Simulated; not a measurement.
# Ga3As2N: from a guess to a relaxed structure

Where does this trial cell of Ga3As2N go when cell and atoms are let free?

Program: an electronic-structure code. Level of theory: DFT PBE, scalar-relativistic, plane waves, PAW. These are calculated values, not measurements.

1 further run of the same task is left out (it didn't finish).

## 1. The system as given

Symmetry: P-3m1, No. 164, trigonal system. The conventional cell has a = 3.770 Å, b = 3.770 Å, c = 9.235 Å, α = 90.00°, β = 90.00°, γ = 120.00°. Around Ga (site symmetry -3m) lie 6 As at 2.67 Å. Ga (site symmetry 3m) is surrounded by 3 As at 2.67 Å and 3 N at 2.67 Å. Around As (site symmetry 3m) lie 6 Ga at 2.67 Å. Around N (site symmetry -3m) lie 6 Ga at 2.67 Å.

Coordinates:

```xyz
6
Lattice="3.7701 0.0000 0.0000 -1.8850 3.2650 0.0000 0.0000 0.0000 9.2348" Properties=species:S:1:pos:R:3 pbc="T T T"
Ga    0.0000    0.0000    4.6174
Ga    0.0000    2.1767    1.5391
Ga    1.8850    1.0883    7.6956
As    0.0000    2.1767    6.1565
As    1.8850    1.0883    3.0783
N     0.0000    0.0000    0.0000
```

The start is an ordering of an alloy on its end members' structure types: elements ordered on the sites of the GaN type, As/N on N (P-3m1, No. 164).

## 2. Probe: one point on a coarse mesh

File input.yaml:

```yaml
crystal:
  lattice:
    - [3.77007884, 0.0, 0.0]
    - [-1.88503942, 3.26498405, 0.0]
    - [0.0, 0.0, 9.23476944]
  atoms:
    - { symbol: Ga, position: [0.0, 0.0, 0.5] }
    - { symbol: Ga, position: [0.33333333, 0.66666667, 0.16666667] }
    - { symbol: Ga, position: [0.66666667, 0.33333333, 0.83333333] }
    - { symbol: As, position: [0.33333333, 0.66666667, 0.66666667] }
    - { symbol: As, position: [0.66666667, 0.33333333, 0.33333333] }
    - { symbol: "N", position: [0.0, 0.0, 0.0] }
basis:
  ecutwfc: 420
kpoints:
  mp_grid: { grid: [6, 6, 2] }
hamiltonian:
  xc: pbe
scf:
  occupations: { method: gaussian, width: 0.1 }
  lower_state_search: "off"
output:
  forces: true
  stress: true
  eigenvalues: true
```

The run is started by

```console
> dft run input.yaml --threads 1 --pin off --max-ram 2560MiB --backend cpu --events-out ev --progress --plain --runs-dir out
```

The program printed, cut to the lines that bear on the results:

```text
Warning: RAYON_NUM_THREADS=1 ignored (pool sized by the plan → 1); use --threads N
[...]
Pseudopotentials: kind: paw
Pseudopotential: Ga, paw, valence charge 13, recommended cutoff 420 eV (normal), Ga.paw
Pseudopotential: As, paw, valence charge 15, recommended cutoff 420 eV (normal), As.paw
Pseudopotential: N, paw, valence charge 5, recommended cutoff 420 eV (normal), N.paw
Functional definition: PBE
[...]
Crystal: 6 atoms, lattice volume = 113.673 Å³
Basis set: ecut = 420 eV, 2227 PW (Γ), exchange–correlation on 54×54×128 points (8 copies of the dense FFT grid, shifted against one another)
Bands: 45, of which v1, the nominal top of the filled ones, is band 37 counted from 1 (36 counted from 0)
Symmetry: 12 space group operations
[...]
SCF converged after 8 iterations
Free energy (F): -21442.512642 eV
[...]
E sigma→0 (E₀):  -21442.507446 eV
Entropy (-TS):   -0.010391 eV (-1.732 meV/atom)
Fermi energy:    8.475396 eV
[...]
--- Forces (eV/Å), atoms counted from 1 ---
  atom   1  Ga     0.00000000    -0.00000000     0.00000000
  atom   2  Ga    -0.00000000    -0.00000000    -2.04252103
  atom   3  Ga     0.00000000     0.00000000     2.04252103
  atom   4  As     0.00000000     0.00000000     0.21739350
  atom   5  As    -0.00000000    -0.00000000    -0.21739350
  atom   6  N     -0.00000000     0.00000000     0.00000000
[...]
--- Stress (GPa, compression-positive) ---
       -7.634676      -0.000000      -0.000000
       -0.000000      -7.634676       0.000000
       -0.000000       0.000000      -6.470558
  P = ⅓ Tr σ = -7.2466 GPa (-72.466 kbar)
--- Band table (eV; the first three rows and the last of 14) ---
[...]
```

It took 5.3 s on 1 thread of Arm Neoverse V2, shared host; peak memory 0.39 GiB.

From the probe: pressure -7.2 GPa, largest force 2.04 eV/Å, gap on this mesh none (metal). A cheap, loose relaxation comes first.

[end of part 1 of 3]
